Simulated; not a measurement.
# BCl2H3S: reaction (ligand exchange)

Aim: the minimum-energy path and barrier of the reaction (ligand exchange). The ends are relaxed first, then joined by a nudged elastic band. Meant to form: B1–S5, H7–H2; to break: B1–H2, H7–S5. The start is a guess near the saddle point, from which both ends are pulled out.

Method: RKS PBE/def2-SVP.

## Step 1: The system as given

Bond lengths: B1–Cl3 1.860 Å, B1–Cl4 1.860 Å, B1–S5 2.190 Å, S5–H6 1.400 Å, S5–H7 1.549 Å. Angles: Cl3–B1–Cl4 120.0°, Cl3–B1–S5 97.0°, Cl4–B1–S5 101.2°, B1–S5–H6 109.5°, B1–S5–H7 57.4°, H6–S5–H7 144.6°.

Structure file:

```xyz
7

B     0.0000    0.0000    0.0000
H     0.0000    0.0000    1.5400
Cl    1.6108    0.0000   -0.9300
Cl   -1.6108    0.0000   -0.9300
S     0.0915   -2.0763    0.6906
H    -0.6660   -2.8867   -0.1635
H     0.0385   -0.8742    1.6662
```

## Step 2: A restrained relaxation towards end A

Springs on the bonds that form and break draw the guess towards this end; the thresholds are loose.

File input.yaml:

```yaml
crystal:
  periodic: [false, false, false]
  atoms:
    - { symbol: B, position_ang: [0.0, 0.0, 0.0] }
    - { symbol: H, position_ang: [0.0, 0.0, 1.54] }
    - { symbol: Cl, position_ang: [1.6108, 0.0, -0.93] }
    - { symbol: Cl, position_ang: [-1.6108, 0.0, -0.93] }
    - { symbol: S, position_ang: [0.0915, -2.0763, 0.6906] }
    - { symbol: H, position_ang: [-0.666, -2.8867, -0.1635] }
    - { symbol: H, position_ang: [0.0385, -0.8742, 1.6662] }
basis:
  gaussian: { orbitals: def2-SVP }
hamiltonian:
  xc: pbe
relax:
  f_tol: 0.15
  max_steps: 25
  restrain:
    - { distance: [0, 4], at: 3.09, k: 30.0 }
    - { distance: [6, 1], at: 1.86, k: 30.0 }
    - { distance: [0, 1], at: 1.19, k: 30.0 }
    - { distance: [6, 4], at: 1.4, k: 30.0 }
```

Started as:

```bash
dft run input.yaml --threads 1 --pin off --max-ram 2048MiB --backend cpu --events-out ev --progress --plain --runs-dir out
```

What it wrote:

```text
Warning: RAYON_NUM_THREADS=1 ignored (pool sized by the plan → 1); use --threads N
The last accepted step is kept in <dir> (removed where the run ends without a failure and the disk answers)
Engine: dft, aarch64-unknown-linux-gnu
Functional definition: PBE
  parameter kappa = 0.804
  parameter beta = 0.06672455060314922
  exchange = pbe_x(kappa = kappa, mu = beta*pi^2/3)
  correlation = pbe_c(beta = beta)
923 factors; their error is unknown
mean field evaluation 1: about -36576.1183 eV, gradient 1.4e1 eV
mean field evaluation 2: about -36575.9320 eV, gradient 1.7e1 eV
mean field evaluation 4: about -36576.7803 eV, gradient 1.1e0 eV
mean field evaluation 8: about -36576.7824 eV, gradient 4.0e-2 eV
mean field evaluation 16: about -36576.7319 eV, gradient 3.1e-5 eV
mean field -36576.73186363 eV, -1344.1701033890 hartree, gradient 3.1e-5 eV, S^2 0.000000; 0 other end points of the search recorded, 0 dependent functions left out
the calculation of the forces begins
reference -36576.73189151 eV, -1344.1701044137 hartree; 29, 29 occupied and 54, 54 virtual orbitals, 923 factors
relax step   1: F+E_penalty+E_count = -36576.73186363 eV  Δ(F+E_penalty+E_count) = +0.000e0 eV  max|allowed force component| = 3.440e0 eV/Å  E_restraint = 28.60518928 eV  max|allowed force component, restraints' pulls added| = 3.309e1 eV/Å  Δτ_max = 0.0000 Å  (26 SCF iters, accepted)
  distance B 0 - S 4 = 2.1901 Å
  distance H 6 - H 1 = 0.8841 Å
  distance B 0 - H 1 = 1.5400 Å
  distance H 6 - S 4 = 1.5491 Å
these checks for a lower state are left out or cut short: starts, cluster_reference, orbital_swaps, neighbouring_geometries, increment
923 factors; their error is unknown
mean field -36577.17208605 eV, -1344.1862812646 hartree, gradient 1.7e-5 eV, S^2 0.000000; 0 other end points of the search recorded, 0 dependent functions left out
the calculation of the forces begins
reference -36577.17211445 eV, -1344.1862823083 hartree; 29, 29 occupied and 54, 54 virtual orbitals, 923 factors
relax step   2: F+E_penalty+E_count = -36577.17208605 eV  Δ(F+E_penalty+E_count) = -4.402e-1 eV  max|allowed force component| = 2.293e0 eV/Å  E_restraint = 12.85979920 eV  max|allowed force component, restraints' pulls added| = 2.195e1 eV/Å  Δτ_max = 0.1949 Å  (33 SCF iters, accepted)
  distance B 0 - S 4 = 2.4657 Å
  distance H 6 - H 1 = 1.2300 Å
  distance B 0 - H 1 = 1.4341 Å
  distance H 6 - S 4 = 1.5053 Å
these checks for a lower state are left out or cut short: starts, cluster_reference, orbital_swaps, neighbouring_geometries, increment
923 factors; their error is unknown
mean field evaluation 32: about -36578.0616 eV, gradient 1.9e-5 eV
mean field -36578.06155806 eV, -1344.2189687582 hartree, gradient 1.9e-5 eV, S^2 0.000000; 0 other end points of the search recorded, 0 dependent functions left out
the calculation of the forces begins
reference -36578.06158649 eV, -1344.2189698027 hartree; 29, 29 occupied and 54, 54 virtual orbitals, 923 factors
relax step   3: F+E_penalty+E_count = -36578.06155806 eV  Δ(F+E_penalty+E_count) = -8.895e-1 eV  max|allowed force component| = 2.054e0 eV/Å  E_restraint = 3.03132839 eV  max|allowed force component, restraints' pulls added| = 1.054e1 eV/Å  Δτ_max = 0.1950 Å  (30 SCF iters, accepted)
  distance B 0 - S 4 = 2.7583 Å
  distance H 6 - H 1 = 1.5757 Å
  distance B 0 - H 1 = 1.2864 Å
  distance H 6 - S 4 = 1.4441 Å
these checks for a lower state are left out or cut short: starts, cluster_reference, orbital_swaps, neighbouring_geometries, increment
923 factors; their error is unknown
mean field -36578.94220547 eV, -1344.2513319534 hartree, gradient 4.6e-5 eV, S^2 0.000000; 0 other end points of the search recorded, 0 dependent functions left out
the calculation of the forces begins
reference -36578.94223368 eV, -1344.2513329901 hartree; 29, 29 occupied and 54, 54 virtual orbitals, 923 factors
relax step   4: F+E_penalty+E_count = -36578.94220547 eV  Δ(F+E_penalty+E_count) = -8.806e-1 eV  max|allowed force component| = 1.739e0 eV/Å  E_restraint = 0.12095829 eV  max|allowed force component, restraints' pulls added| = 2.575e0 eV/Å  Δτ_max = 0.1946 Å  (30 SCF iters, accepted)
  distance B 0 - S 4 = 3.0110 Å
  distance H 6 - H 1 = 1.8217 Å
  distance B 0 - H 1 = 1.2003 Å
  distance H 6 - S 4 = 1.4158 Å
these checks for a lower state are left out or cut short: starts, cluster_reference, orbital_swaps, neighbouring_geometries, increment
923 factors; their error is unknown
mean field -36579.51462969 eV, -1344.2723681556 hartree, gradient 4.8e-5 eV, S^2 0.000000; 0 other end points of the search recorded, 0 dependent functions left out
the calculation of the forces begins
reference -36579.51465701 eV, -1344.2723691594 hartree; 29, 29 occupied and 54, 54 virtual orbitals, 923 factors
relax step   5: F+E_penalty+E_count = -36579.51462969 eV  Δ(F+E_penalty+E_count) = -5.724e-1 eV  max|allowed force component| = 1.328e0 eV/Å  E_restraint = 0.03407984 eV  max|allowed force component, restraints' pulls added| = 1.526e0 eV/Å  Δτ_max = 0.1946 Å  (30 SCF iters, accepted)
  distance B 0 - S 4 = 3.0825 Å
  distance H 6 - H 1 = 1.8810 Å
  distance B 0 - H 1 = 1.2207 Å
  distance H 6 - S 4 = 1.4289 Å
these checks for a lower state are left out or cut short: starts, cluster_reference, orbital_swaps, neighbouring_geometries, increment
923 factors; their error is unknown
mean field -36579.57937082 eV, -1344.2747473483 hartree, gradient 2.0e-5 eV, S^2 0.000000; 0 other end points of the search recorded, 0 dependent functions left out
the calculation of the forces begins
reference -36579.57939835 eV, -1344.2747483601 hartree; 29, 29 occupied and 54, 54 virtual orbitals, 923 factors
relax step   6: F+E_penalty+E_count = -36579.57937082 eV  Δ(F+E_penalty+E_count) = -6.474e-2 eV  max|allowed force component| = 1.260e0 eV/Å  E_restraint = 0.00649451 eV  max|allowed force component, restraints' pulls added| = 9.876e-1 eV/Å  Δτ_max = 0.1955 Å  (26 SCF iters, accepted)
  distance B 0 - S 4 = 3.0919 Å
  distance H 6 - H 1 = 1.8758 Å
  distance B 0 - H 1 = 1.2024 Å
  distance H 6 - S 4 = 1.3949 Å
these checks for a lower state are left out or cut short: starts, cluster_reference, orbital_swaps, neighbouring_geometries, increment
923 factors; their error is unknown
mean field -36579.65615135 eV, -1344.2775689805 hartree, gradient 7.7e-6 eV, S^2 0.000000; 0 other end points of the search recorded, 0 dependent functions left out
the calculation of the forces begins
reference -36579.65617859 eV, -1344.2775699815 hartree; 29, 29 occupied and 54, 54 virtual orbitals, 923 factors
relax step   7: F+E_penalty+E_count = -36579.65615135 eV  Δ(F+E_penalty+E_count) = -7.678e-2 eV  max|allowed force component| = 7.796e-1 eV/Å  E_restraint = 0.00612679 eV  max|allowed force component, restraints' pulls added| = 4.475e-1 eV/Å  Δτ_max = 0.1419 Å  (27 SCF iters, accepted)
  distance B 0 - S 4 = 3.0926 Å
  distance H 6 - H 1 = 1.8717 Å
  distance B 0 - H 1 = 1.2002 Å
  distance H 6 - S 4 = 1.3873 Å
these checks for a lower state are left out or cut short: starts, cluster_reference, orbital_swaps, neighbouring_geometries, increment
923 factors; their error is unknown
mean field evaluation 64: about -36579.6741 eV, gradient 5.2e-4 eV
mean field -36579.67407484 eV, -1344.2782276569 hartree, gradient 1.4e-5 eV, S^2 0.000000; 0 other end points of the search recorded, 0 dependent functions left out
the calculation of the forces begins
reference -36579.67410240 eV, -1344.2782286695 hartree; 29, 29 occupied and 54, 54 virtual orbitals, 923 factors
relax step   8: F+E_penalty+E_count = -36579.67407484 eV  Δ(F+E_penalty+E_count) = -1.792e-2 eV  max|allowed force component| = 5.828e-1 eV/Å  E_restraint = 0.00757906 eV  max|allowed force component, restraints' pulls added| = 2.577e-1 eV/Å  Δτ_max = 0.1445 Å  (26 SCF iters, accepted)
  distance B 0 - S 4 = 3.0880 Å
  distance H 6 - H 1 = 1.8692 Å
  distance B 0 - H 1 = 1.1990 Å
  distance H 6 - S 4 = 1.3817 Å
these checks for a lower state are left out or cut short: starts, cluster_reference, orbital_swaps, neighbouring_geometries, increment
923 factors; their error is unknown
mean field -36579.68699670 eV, -1344.2787025262 hartree, gradient 2.5e-5 eV, S^2 0.000000; 0 other end points of the search recorded, 0 dependent functions left out
the calculation of the forces begins
reference -36579.68702458 eV, -1344.2787035511 hartree; 29, 29 occupied and 54, 54 virtual orbitals, 923 factors
relax step   9: F+E_penalty+E_count = -36579.68699670 eV  Δ(F+E_penalty+E_count) = -1.292e-2 eV  max|allowed force component| = 6.107e-1 eV/Å  E_restraint = 0.00780908 eV  max|allowed force component, restraints' pulls added| = 3.139e-1 eV/Å  Δτ_max = 0.2000 Å  (26 SCF iters, accepted)
  distance B 0 - S 4 = 3.0936 Å
  distance H 6 - H 1 = 1.8702 Å
  distance B 0 - H 1 = 1.2032 Å
  distance H 6 - S 4 = 1.3849 Å
these checks for a lower state are left out or cut short: starts, cluster_reference, orbital_swaps, neighbouring_geometries, increment
923 factors; their error is unknown
mean field -36579.69067383 eV, -1344.2788376583 hartree, gradient 1.4e-5 eV, S^2 0.000000; 0 other end points of the search recorded, 0 dependent functions left out
the calculation of the forces begins
reference -36579.69070173 eV, -1344.2788386837 hartree; 29, 29 occupied and 54, 54 virtual orbitals, 923 factors
relax step  10: F+E_penalty+E_count = -36579.69067383 eV  Δ(F+E_penalty+E_count) = -3.677e-3 eV  max|allowed force component| = 5.947e-1 eV/Å  E_restraint = 0.00572893 eV  max|allowed force component, restraints' pulls added| = 2.522e-2 eV/Å  Δτ_max = 0.1247 Å  (26 SCF iters, accepted)
  distance B 0 - S 4 = 3.0915 Å
  distance H 6 - H 1 = 1.8673 Å
  distance B 0 - H 1 = 1.1987 Å
  distance H 6 - S 4 = 1.3842 Å
923 factors; their error is unknown
mean field evaluation 96: about -36579.6907 eV, gradient 3.9e-5 eV
mean field -36579.69067383 eV, -1344.2788376583 hartree, gradient 1.4e-5 eV, S^2 0.000000; 1 other end points of the search recorded, 0 dependent functions left out
the calculation of the forces begins
reference -36579.69070173 eV, -1344.2788386837 hartree; 29, 29 occupied and 54, 54 virtual orbitals, 923 factors
Total energy: -36579.69070173 eV, -1344.2788386837 hartree
Atom 0 at     0.041740     0.237459    -0.113575 Å, force     0.016264     0.041984    -0.293744 eV/Å
Atom 1 at    -0.068930     0.244604     1.080017 Å, force    -0.034951     0.207738     0.228199 eV/Å
Atom 2 at     1.599490     0.558813    -0.844867 Å, force     0.003989     0.003882    -0.002095 eV/Å
Atom 3 at    -1.408516     0.122781    -1.102196 Å, force     0.004487    -0.005638    -0.000721 eV/Å
Atom 4 at     0.280038    -2.697627     0.827569 Å, force    -0.062573     0.349528     0.263390 eV/Å
Atom 5 at    -1.027837    -2.749977     0.455421 Å, force    -0.016693    -0.002826     0.000746 eV/Å
Atom 6 at     0.048015    -1.553252     1.570931 Å, force     0.089478    -0.594668    -0.195775 eV/Å
Dipole moment:    -0.183677    -0.039660     0.164454 e Å
```

Run time: 30 s. Hardware: 1 thread of Arm Neoverse V1, shared host; peak memory 0.12 GiB.

Relaxation path:

```
step  energy from step 1 (eV)  largest force component (eV/Å)
   1                   0.0000                          3.4396
   2                  -0.4402                          2.2930
   3                  -1.3297                          2.0543
   4                  -2.2103                          1.7392
   5                  -2.7828                          1.3277
   6                  -2.8475                          1.2597
   7                  -2.9243                          0.7796
   8                  -2.9422                          0.5828
   9                  -2.9551                          0.6107
  10                  -2.9588                          0.5947
```

Step 1 is the start. Energies and forces in the table leave out the springs, which the log lists apart; the run stops on the force with the springs' pull added.

After: Bond lengths: B1–H2 1.199 Å, B1–Cl3 1.751 Å, B1–Cl4 1.759 Å, S5–H6 1.361 Å, S5–H7 1.384 Å. Angles: H2–B1–Cl3 119.8°, H2–B1–Cl4 118.9°, Cl3–B1–Cl4 120.7°, H6–S5–H7 91.0°.

Pairs that crossed the distance rule for bonds on the way: came closer B1–H2; moved apart B1–S5, H2–H7.

## Step 3: End point A

It starts where the restrained run ended.

File input.yaml:

```yaml
crystal:
  periodic: [false, false, false]
  atoms:
    - { symbol: B, position_ang: [0.04174, 0.237459, -0.113575] }
    - { symbol: H, position_ang: [-0.06893, 0.244604, 1.080017] }
    - { symbol: Cl, position_ang: [1.59949, 0.558813, -0.844867] }
    - { symbol: Cl, position_ang: [-1.408516, 0.122781, -1.102196] }
    - { symbol: S, position_ang: [0.280038, -2.697627, 0.827569] }
    - { symbol: H, position_ang: [-1.027837, -2.749977, 0.455421] }
    - { symbol: H, position_ang: [0.048015, -1.553252, 1.570931] }
basis:
  gaussian: { orbitals: def2-SVP }
hamiltonian:
  xc: pbe
relax:
  f_tol: 0.03
  max_steps: 50
output:
  orbitals: {}
```

Started as:

```bash
dft run input.yaml --threads 1 --pin off --max-ram 2048MiB --backend cpu --events-out ev --progress --plain --runs-dir out
```

What it wrote (excerpt; [...] marks lines left out):

```text
Warning: RAYON_NUM_THREADS=1 ignored (pool sized by the plan → 1); use --threads N
[...]
[... 1 set-up line as earlier in the session ...]
[...]
923 factors; their error is unknown
[...]
mean field -36579.69066778 eV, -1344.2788374359 hartree, gradient 4.8e-5 eV, S^2 0.000000; 0 other end points of the search recorded, 0 dependent functions left out
[...]
reference -36579.69069565 eV, -1344.2788384601 hartree; 29, 29 occupied and 54, 54 virtual orbitals, 923 factors
[...]
relax step  18: F+E_penalty+E_count = -36579.80299886 eV  Δ(F+E_penalty+E_count) = -1.343e-4 eV  max|allowed force component| = 9.773e-2 eV/Å  Δτ_max = 0.0549 Å  (23 SCF iters, accepted)
[...]
923 factors; their error is unknown
mean field -36579.80313159 eV, -1344.2829704049 hartree, gradient 3.8e-5 eV, S^2 0.000000; 0 other end points of the search recorded, 0 dependent functions left out
[...]
reference -36579.80316070 eV, -1344.2829714746 hartree; 29, 29 occupied and 54, 54 virtual orbitals, 923 factors
```

## Step 4: The log goes on: end point A relaxed

The log, continued (excerpt; [...] marks lines left out):

```text
relax step  19: F+E_penalty+E_count = -36579.80313159 eV  Δ(F+E_penalty+E_count) = -1.327e-4 eV  max|allowed force component| = 5.001e-2 eV/Å  Δτ_max = 0.0172 Å  (24 SCF iters, accepted)
[...]
relax step  22: F+E_penalty+E_count = -36579.80515054 eV  Δ(F+E_penalty+E_count) = -1.439e-3 eV  max|allowed force component| = 1.288e-1 eV/Å  Δτ_max = 0.1044 Å  (24 SCF iters, accepted)
[...]
Atom 3 at    -1.637072     0.060326    -0.557676 Å, force     0.012501    -0.003696     0.004933 eV/Å
Atom 4 at     0.342746    -1.931995     0.951113 Å, force    -0.016450    -0.006685     0.008798 eV/Å
Atom 5 at    -0.159877    -2.669614    -0.082454 Å, force     0.006194     0.007481     0.002165 eV/Å
Atom 6 at    -0.822850    -2.032155     1.657950 Å, force     0.003137    -0.001040    -0.004382 eV/Å
Dipole moment:    -0.122459    -0.776190     0.468845 e Å
```

It took 85 s on 1 thread of Arm Neoverse V1, shared host; peak memory 0.12 GiB.

Step by step, one in 2:

```
step  energy from step 1 (eV)  largest force component (eV/Å)
   1                   0.0000                          0.5947
  3x                  -0.0158                          0.8081
   5                  -0.0687                          0.2294
   7                  -0.0883                          0.1511
   9                  -0.0983                          0.0883
  11                  -0.1035                          0.0781
  13                  -0.1061                          0.0855
  15                  -0.1110                          0.0756
  17                  -0.1122                          0.0672
  19                  -0.1125                          0.0500
  21                  -0.1130                          0.0335
  23                  -0.1160                          0.2411
  25                  -0.1227                          0.5946
  27                  -0.1488                          0.6973
  29                  -0.1791                          0.1082
  31                  -0.1818                          0.0479
  32                  -0.1823                          0.0164
```

Step 1 is the start. 4 steps were tried and not accepted (3, 10, 12, 16; marked x where the table lists them).

After: Bond lengths: B1–H2 1.216 Å, B1–Cl3 1.817 Å, B1–Cl4 1.816 Å, B1–S5 2.170 Å, S5–H6 1.366 Å, S5–H7 1.367 Å. Angles: H2–B1–Cl3 116.1°, H2–B1–Cl4 115.7°, H2–B1–S5 98.3°, Cl3–B1–Cl4 116.4°, Cl3–B1–S5 100.6°, Cl4–B1–S5 105.9°, B1–S5–H6 97.5°, B1–S5–H7 99.9°, H6–S5–H7 92.2°.

Pairs that crossed the distance rule for bonds on the way: came closer B1–S5.

(Continued in part 2 of 3.)
